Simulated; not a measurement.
Consider vertical energies of changing the electron count of C2H7NSSi, SMILES C=C(N)[SiH2]S (the DFT code, driven from Python).

`ip_c2h7nssi.py`:
```python
"""Vertical ionisation energy of C2H7NSSi."""

from dataclasses import dataclass

import dft as az


@dataclass(frozen=True)
class Options:
    basis_set: str = "STO-3G"
    functional: str = "PBE"


settings = Options()


def energy(molecule, charge=0, unpaired=0):
    calc = (
        molecule.calculation()
        .basis(gaussian=settings.basis_set)  # atom-centred Gaussian functions
        .functional(settings.functional)
        .accuracy("medium")
    )
    if charge:
        calc = calc.charge(charge)
    if unpaired:
        calc = calc.spin("collinear", total=unpaired)
    return calc.run().report["free_energy_ev"]

GEOMETRY = """
C     0.56890    1.58870    0.25650
C    -0.12560    0.45120    0.21050
N    -1.54010    0.37300    0.25270
Si    0.94180   -1.16710    0.04600
S     0.49140   -1.91140   -1.94890
H    -0.02400    2.58640    0.31320
H     1.62980    1.71460    0.19150
H    -1.82310   -0.44750    0.72300
H    -1.95200    1.23310    0.65800
H     0.32500   -2.14950    1.05490
H     2.31070   -0.94730    0.27340
H    -0.72590   -1.37930   -1.99680
"""


def main() -> None:
    system = az.Crystal.molecule()
    for line in GEOMETRY.strip().splitlines():
        symbol, *xyz = line.split()
        system = system.atom(symbol, [float(v) for v in xyz])

    # delta-SCF style differences, no relaxation
    parent = energy(system, 0, 0)
    cation = energy(system, 1, 1)
    print(f"E(N)   = {parent:.5f} eV")
    print(f"E(N-1) = {cation:.5f} eV  (1 unpaired)")
    print(f"vertical ionisation energy {cation - parent:.3f} eV")


if __name__ == "__main__":
    main()
```

What does it cost to change the electron count at this fixed geometry?

At this unrelaxed geometry removing an electron costs 5.40 eV.

What the script printed:

Running `python ip_c2h7nssi.py` prints:
```text
E(N)   = -22118.92566 eV
E(N-1) = -22113.52799 eV  (1 unpaired)
vertical ionisation energy 5.398 eV
```

Notes:
- These settings explore the input space; basis and method may be short of convergence.
- The geometry is a force-field or estimated start, not a minimum of this method, and the basis set is short of its limit. All parts are taken at fixed geometry, without zero-point energy. At an unrelaxed start these energies can be a whole eV from those at the minimum, and a small affinity can change sign.
- Timing: 7.2 s on 1 thread of Arm Neoverse V1, with other jobs on the host, peak memory 0.18 GiB.
